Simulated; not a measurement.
# InP: stackings, part 4 of 4

This session works out how other stackings of the layers compare in energy and gap, starting from InP. The parent is relaxed first.

DFT PBE, scalar-relativistic, plane waves, PAW. The cell was made up by rule, so the compound may not exist in this form.

### Step 14. The log goes on: stacking ABCACB

Output, continued:

```text
relax step   5: F+E_penalty+E_count = -38124.03161993 eV  Δ(F+E_penalty+E_count) = -1.411e-5 eV  max|allowed force component| = 1.173e-3 eV/Å  Δτ_max = 0.0000 Å  P = +0.000 GPa  Ω = 317.411 Å³  stress off target by 5.95e-3 GPa  SCF on the basis re-selected at this cell (its energy is not comparable with the rows above)  (4 SCF iters)
basis re-selected at this cell: Δ(F+E_penalty+E_count) = -1.411e-5 eV, ΔP = +0.000 GPa vs the last step (what re-selecting the basis moved, of the pressure what is left beyond the Pulay correction that the steps carried, after the strain that the cell walked since its last selection, with what the two solves' SCF thresholds leave and, on support functions, any second-order correction that the steps lacked; it is no measure of the basis error at this ecutwfc). This SCF's stress stands 5.95e-3 GPa from its target on what of the cell is left free (relax.cell.stress_tol is 5.00e-2 GPa) and its largest allowed force component is 1.17e-3 eV/Å (relax.f_tol is 1.00e-2 eV/Å): within both
SCF converged after 4 iterations
Free energy (F): -38124.031620 eV
Harris-Foulkes:  -38124.031620 eV  (|F-HF|=2.69e-10)
Internal energy: -38124.031620 eV  (E = F + TS)
E sigma→0 (E₀):  -38124.031620 eV
Fermi energy:    6.625037 eV
--- Per-component energies (eV) ---
  E_band       = -366.950466
  E_kinetic    = 1873.255821
  E_local      = -8573.880408  (includes V_loc(G=0)·N_el)
  E_nonlocal   = 2407.786978
  E_hartree    = 3376.950120
  E_xc         = -1655.999944
  E_vxc        = -954.382846  (∫ρ·V_xc dr)
  E_paw        = -28350.871009  (= ΣΔE_a)
  E_vpaw       = -1873.630486  (= ΣTr[D̂ρ^β])
  E_aug_tail   = 0.000170  (compensation charges beyond the density's cutoff)
  E_ewald      = -7201.273347
  E_smearing   = -0.000000  (= −TS)
  E_closure    = -0.000000  (closes the sum)
  Σ components = -38124.031620   (vs F -38124.031620, Δ=0.00e0)
--- Forces (eV/Å), atoms counted from 1 ---
  atom   1  In     0.00000000    -0.00000000    -0.00115252
  atom   2  P      0.00000000    -0.00000000     0.00090874
  atom   3  In     0.00000000     0.00000000    -0.00105002
  atom   4  P      0.00000000    -0.00000000     0.00105177
  atom   5  In    -0.00000000     0.00000000    -0.00093013
  atom   6  P      0.00000000    -0.00000000     0.00117319
  atom   7  In    -0.00000000     0.00000000    -0.00115252
  atom   8  P     -0.00000000     0.00000000     0.00090874
  atom   9  In    -0.00000000    -0.00000000    -0.00105002
  atom  10  P     -0.00000000     0.00000000     0.00105177
  atom  11  In     0.00000000    -0.00000000    -0.00093013
  atom  12  P     -0.00000000     0.00000000     0.00117319
  max |Σ_I F_I| component: 2.05e-6 eV/Å
--- Stress (GPa, compression-positive) ---
       -0.002928       0.000000      -0.000000
        0.000000      -0.002928      -0.000000
       -0.000000      -0.000000       0.005948
  P = ⅓ Tr σ = 0.0000 GPa (0.000 kbar)
--- Band table (eV; the first three rows and the last of 38) ---
  k-point 0: bands = ["-7.8131", "-7.7915", "-7.7873", "-7.7434", "-7.7373", "-7.7148", "-7.7141", "-7.7141", "-7.7100", "-7.7100", "-7.7003", "-7.7003", "-7.6943", "-7.6943", "-7.6863", "-7.6863", "-7.6845", "-7.6845", "-7.5919", "-7.5919", "-7.5914", "-7.5914", "-7.5860", "-7.5860", "-7.5844", "-7.5844", "-7.5740", "-7.5740", "-7.5718", "-7.5718", "-4.8104", "-4.5253", "-4.5186", "-3.7859", "-3.7772", "-3.2427", "0.9054", "1.9723", "1.9846", "4.2015", "4.2171", "5.4723", "5.4723", "5.6549", "5.6549", "5.6720", "5.6720", "6.1018", "6.1018", "6.1269", "6.1269", "6.3611", "6.3940", "6.3940", "6.8555", "7.6889", "7.8072", "7.9708", "8.0002", "8.1553", "10.4300", "10.4300", "10.5237", "10.7092", "10.7092", "10.7410"]
  k-point 1: bands = ["-7.8068", "-7.8068", "-7.7652", "-7.7652", "-7.7216", "-7.7216", "-7.7124", "-7.7124", "-7.7124", "-7.7124", "-7.6971", "-7.6971", "-7.6971", "-7.6971", "-7.6852", "-7.6852", "-7.6852", "-7.6852", "-7.5916", "-7.5916", "-7.5916", "-7.5916", "-7.5854", "-7.5854", "-7.5854", "-7.5854", "-7.5728", "-7.5728", "-7.5728", "-7.5728", "-4.7367", "-4.7367", "-4.1876", "-4.1876", "-3.4070", "-3.4070", "1.2049", "1.2049", "3.0266", "3.0266", "5.4187", "5.4187", "5.5217", "5.5217", "5.5217", "5.5217", "5.8750", "5.8750", "5.8750", "5.8750", "6.3142", "6.3142", "6.3142", "6.3142", "7.5887", "7.5887", "7.7336", "7.7336", "8.0812", "8.0812", "10.5024", "10.5024", "10.5315", "10.5315", "10.5315", "10.5315"]
  k-point 2: bands = ["-7.8154", "-7.7956", "-7.7914", "-7.7503", "-7.7454", "-7.7208", "-7.7120", "-7.7112", "-7.7068", "-7.7041", "-7.6978", "-7.6971", "-7.6914", "-7.6905", "-7.6837", "-7.6825", "-7.6821", "-7.6805", "-7.5948", "-7.5930", "-7.5924", "-7.5908", "-7.5880", "-7.5861", "-7.5852", "-7.5831", "-7.5755", "-7.5736", "-7.5732", "-7.5709", "-4.7446", "-4.4625", "-4.4558", "-3.7311", "-3.7224", "-3.1951", "0.9381", "1.9757", "1.9884", "4.0772", "4.0953", "4.9862", "5.2054", "5.2341", "5.3516", "5.5493", "5.5518", "5.5603", "5.7679", "5.8449", "6.0225", "6.0427", "6.2925", "6.3278", "7.5516", "8.1405", "8.2427", "8.3670", "8.4022", "8.5046", "10.1877", "10.2846", "10.4084", "10.5523", "10.6461", "10.8567"]
  k-point 37: bands = ["-7.8380", "-7.8380", "-7.8359", "-7.8359", "-7.8292", "-7.8292", "-7.6756", "-7.6756", "-7.6695", "-7.6695", "-7.6592", "-7.6592", "-7.6502", "-7.6502", "-7.6467", "-7.6467", "-7.6442", "-7.6442", "-7.6015", "-7.6015", "-7.5977", "-7.5977", "-7.5920", "-7.5920", "-7.5847", "-7.5847", "-7.5738", "-7.5738", "-7.5733", "-7.5733", "-2.7932", "-2.7932", "-2.7778", "-2.7778", "-2.7698", "-2.7698", "1.0070", "1.0070", "1.0894", "1.0894", "1.1936", "1.1936", "3.0659", "3.0659", "3.3412", "3.3412", "3.6669", "3.6669", "4.4329", "4.4329", "4.6607", "4.6607", "4.8116", "4.8116", "9.2397", "9.2397", "9.3105", "9.3105", "9.4609", "9.4609", "10.7360", "10.7360", "11.1426", "11.1426", "11.5927", "11.5927"]
--- Relaxed structure (4 steps of the walk, 4 accepted, 1 SCFs on fresh bases) ---
  F+E_penalty+E_count = -38124.03161993 eV   max|allowed force component| = 1.173e-3 eV/Å   (the final SCF, on the basis selected at the relaxed cell)
  cell:  # Å, volume = 317.4111 Å³
    - [4.211417569560554, 2.890080418769013e-11, -9.89772817351818e-36]
    - [-2.105708784805306, 3.647194601169108, -1.3219808050643853e-34]
    - [-4.872771455193355e-35, -7.796434328309368e-34, 20.664975348963132]
  atoms:
    - { symbol: In, position: [4.219633037796581e-33, 1.4769650687832811e-33, -1.77142778344562e-5] }
    - { symbol: P, position: [2.9445955656465418e-33, 1.124520011357628e-33, 0.12520937127281875] }
    - { symbol: In, position: [0.33333333333333337, 0.6666666666666667, 0.1667939197833578] }
    - { symbol: P, position: [0.33333333333333337, 0.6666666666666667, 0.2916281237234603] }
    - { symbol: In, position: [0.6666666666666667, 0.33333333333333337, 0.3332762996257258] }
    - { symbol: P, position: [0.6666666666666667, 0.33333333333333337, 0.45810999987247164] }
    - { symbol: In, position: [-4.1165944362754155e-33, -1.765529459559623e-33, 0.4999822857221656] }
    - { symbol: P, position: [-3.87396079922859e-33, -7.918999883952682e-34, 0.6252093712728187] }
    - { symbol: In, position: [0.6666666666666667, 0.33333333333333337, 0.6667939197833578] }
    - { symbol: P, position: [0.6666666666666667, 0.33333333333333337, 0.7916281237234605] }
    - { symbol: In, position: [0.33333333333333337, 0.6666666666666667, 0.8332762996257259] }
    - { symbol: P, position: [0.33333333333333337, 0.6666666666666667, 0.9581099998724715] }
--- Löwdin populations: 12 sites ---
  site symbol       q [e]
     0     In     12.6934
     1      P      5.2670
     2     In     12.6940
     3      P      5.2592
     4     In     12.6969
     5      P      5.2628
     6     In     12.6934
     7      P      5.2670
     8     In     12.6940
     9      P      5.2592
    10     In     12.6969
    11      P      5.2628
  spilling = 0.002346 (of n_electrons = 108.000000)
```

Wall time 8.4 min (1 thread of Arm Neoverse V1, shared host); peak memory 0.81 GiB.

Step by step:

```csv
step,energy from step 1 (eV/cell),largest force component (eV/Å),pressure (GPa),volume (Å³)
1,0.0000,0.0632,0.01,317.36
2,-0.0010,0.0313,0.00,317.42
3,-0.0012,0.0153,0.00,317.41
4,-0.0013,0.0012,0.00,317.41
5,-0.0013,0.0012,0.00,317.41
```

Step 1 is the start. Step 5 repeats the geometry before on a plane-wave basis chosen anew for that cell, so the energy can jump there without any move; the table keeps such jumps.

| input's cell | before | after | change |
| --- | --- | --- | --- |
| a (Å) | 4.207 | 4.211 | +0.1 % |
| b (Å) | 4.207 | 4.211 | +0.1 % |
| c (Å) | 20.709 | 20.665 | -0.2 % |
| volume (Å³/atom) | 26.45 | 26.45 | +0.0 % |

Per atom:

```
atom  Löwdin electrons
 In1             12.69
  P2              5.27
 In3             12.69
  P4              5.26
 In5             12.70
  P6              5.26
 In7             12.69
  P8              5.27
 In9             12.69
 P10              5.26
In11             12.70
 P12              5.26
```

The Löwdin counts miss 0.25 of the 108 electrons, which the atomic orbitals do not span, so they are no charges.

Density in a lattice plane of the grid's cell (edges 4.21 and 20.66 Å, at 0.000 of the third edge), which holds In and P.

Ten even steps from ' ' (0.01 e/Å³) to '@' (13.08 e/Å³):
```
            
            
            
            
            
            
            
            
            
@@..      ..
            
            
            
            
            
            
            
            
            
@@..      ..
```
Columns run along the first of these edges and rows up along the second, over one cell in 6 and 20 even steps from the bottom left corner. Atoms in the plane (fractional): In at (0.00, 1.00), P at (0.00, 0.13), In at (1.00, 0.50), P at (1.00, 0.63).

ELF in the same plane.

Ten even steps from ' ' (0.00) to '@' (0.84):
```
--::**##**::
    ..--..  
    ::::::  
  ..**%%**..
    --++--  
--::::::::::
--@@++::++@@
**@@++..++@@
::--..  ..--
  ::--++--::
--::**##**::
    ..--..  
    ::::::  
  ..**%%**..
    --++--  
--::::::::::
--@@++::++@@
**@@++..++@@
::--..  ..--
  ::--++--::
```
Columns run along the first of these edges and rows up along the second, over one cell in 6 and 20 even steps from the bottom left corner. Atoms in the plane (fractional): In at (0.00, 1.00), P at (0.00, 0.13), In at (1.00, 0.50), P at (1.00, 0.63).

Both are smooth fields of the valence electrons: close to the nuclei they are not physical.

The highest ELF values outside the cores: 0.90 in the shell around P, 0.8 Å from P; 0.90 on the P–In line, 0.9 Å from P.

### Step 15. Changed: ecutrho_ratio 12

input.yaml reads:

```yaml
crystal:
  lattice:
    - [4.2114175696, 0.0, 0.0]
    - [-2.1057087848, 3.6471946012, 0.0]
    - [0.0, 0.0, 20.664975349]
  atoms:
    - { symbol: In, position: [0.0, 0.0, -1.77143e-05] }
    - { symbol: P, position: [0.0, 0.0, 0.1252093713] }
    - { symbol: In, position: [0.3333333333, 0.6666666667, 0.1667939198] }
    - { symbol: P, position: [0.3333333333, 0.6666666667, 0.2916281237] }
    - { symbol: In, position: [0.6666666667, 0.3333333333, 0.3332762996] }
    - { symbol: P, position: [0.6666666667, 0.3333333333, 0.4581099999] }
    - { symbol: In, position: [0.0, 0.0, 0.4999822857] }
    - { symbol: P, position: [0.0, 0.0, 0.6252093713] }
    - { symbol: In, position: [0.6666666667, 0.3333333333, 0.6667939198] }
    - { symbol: P, position: [0.6666666667, 0.3333333333, 0.7916281237] }
    - { symbol: In, position: [0.3333333333, 0.6666666667, 0.8332762996] }
    - { symbol: P, position: [0.3333333333, 0.6666666667, 0.9581099999] }
basis:
  ecutwfc: 420
  ecutrho_ratio: 12
kpoints:
  mp_grid: { grid: [12, 12, 2] }
hamiltonian:
  xc: pbe
scf:
  occupations: { method: gaussian, width: 0.02 }
output:
  forces: true
  eigenvalues: true
  stress: true
```

Launch:

```sh
$ dft run input.yaml --threads 1 --pin off --max-ram 2560MiB --backend cpu --events-out ev --progress --plain --runs-dir out
```

Output, cut to the lines that bear on the results:

```text
Warning: RAYON_NUM_THREADS=1 ignored (pool sized by the plan → 1); use --threads N
[...]
Pseudopotentials: kind: paw
Pseudopotential: In, paw, valence charge 13, recommended cutoff 420 eV (normal), In.paw
Pseudopotential: P, paw, valence charge 5, recommended cutoff 420 eV (normal), P.paw
Functional definition: PBE
[...]
Crystal: 12 atoms, lattice volume = 317.411 Å³
[...]
  atom   5  In    -0.00000000     0.00000000    -0.00092864
  atom   6  P      0.00000000    -0.00000000     0.00116681
  atom   7  In    -0.00000000     0.00000000    -0.00114562
  atom   8  P      0.00000000     0.00000000     0.00090824
[...]
--- Stress (GPa, compression-positive) ---
       -0.003003       0.000000      -0.000000
        0.000000      -0.003003       0.000000
       -0.000000       0.000000       0.005875
  P = ⅓ Tr σ = -0.0000 GPa (-0.000 kbar)
--- Band table (eV; the first three rows and the last of 38) ---
[...]
```

Run time: 84 s. Hardware: 1 thread of Arm Neoverse V1, shared host; peak memory 1.2 GiB.

| run | ending | energy change | pressure (GPa) | gap (eV) | force (eV/Å) | cycles | time |
| --- | --- | --- | --- | --- | --- | --- | --- |
| step 13 | converged | 0 | 0.0 | 0.46 | 0.00 | - | 8.4 min |
| variant | converged | 0.0 meV/atom | 0.0 | 0.46 | 0.00 | 7 | 84 s |

Changing the numerical grids hardly moves the energy: 0.0 meV/atom.

From the relaxation run:

- excess energy (meV/atom): -3.8
- layer spacing (Å): 3.444
- a (Å): 4.211
- gap on the mesh (eV): 0.46

### Step 16. Summary of results

This closing draws on all 4 parts. Changes of volume or cell count from the first structure of part 1.

| quantity | value |
| --- | --- |
| relaxed cell | a = 4.207 Å, b = 4.207 Å, c = 6.903 Å, α = 90.00°, β = 90.00°, γ = 120.00° |
| space group (0.01 Å) | P6_3mc (No. 186) |
| volume | 26.45 Å³/atom |
| formation energy (elements from runs with the same settings, not shown) | -0.24 eV/atom |
| stacking ABC (kkk) | excess energy -5.6 meV/atom; layer spacing 3.441 Å; a 4.214 Å; gap on the mesh 0.44 eV |
| stacking ABCB (hkhk) | excess energy -2.9 meV/atom; layer spacing 3.446 Å; a 4.210 Å; gap on the mesh 0.47 eV |
| stacking ABCACB (hkkhkk) | excess energy -3.8 meV/atom; layer spacing 3.444 Å; a 4.211 Å; gap on the mesh 0.46 eV |
| step 4, run with symmetry.detect false, mp_grid.grid [6, 6, 2] (against step 3) | +1.5 meV/atom |
| step 8, run with basis.precision f64, lower_state_search standard, eigensolver.kind davidson, scf.algorithm direct_min (against step 7) | 0.0 meV/atom |
| step 11, run with ecutwfc 500 eV, mp_grid.grid [18, 18, 4], occupations.method fermi_dirac, occupations.width 0.025 (against step 10) | -1.0 meV/atom |
| step 15, run with ecutrho_ratio 12 (against step 13) | 0.0 meV/atom |

**Reading.** The cell grew by 5.1 % in volume on relaxing. The excess energy is lowest for the stacking ABC (kkk) (-5.6 meV/atom) and highest for the stacking ABCB (hkhk) (-2.9 meV/atom). The stackings differ by a few meV an atom only, since nearest neighbours are alike in all; ranks this close depend on mesh and functional. Gaps on the mesh: 0.44 to 0.47 eV, against 0.50 eV in the parent. The starts' symmetry was kept, so distortions that break it were not tested.

The gaps are Kohn-Sham values of a semilocal functional, not quasiparticle or optical gaps. Such gaps usually fall short of the measured ones.
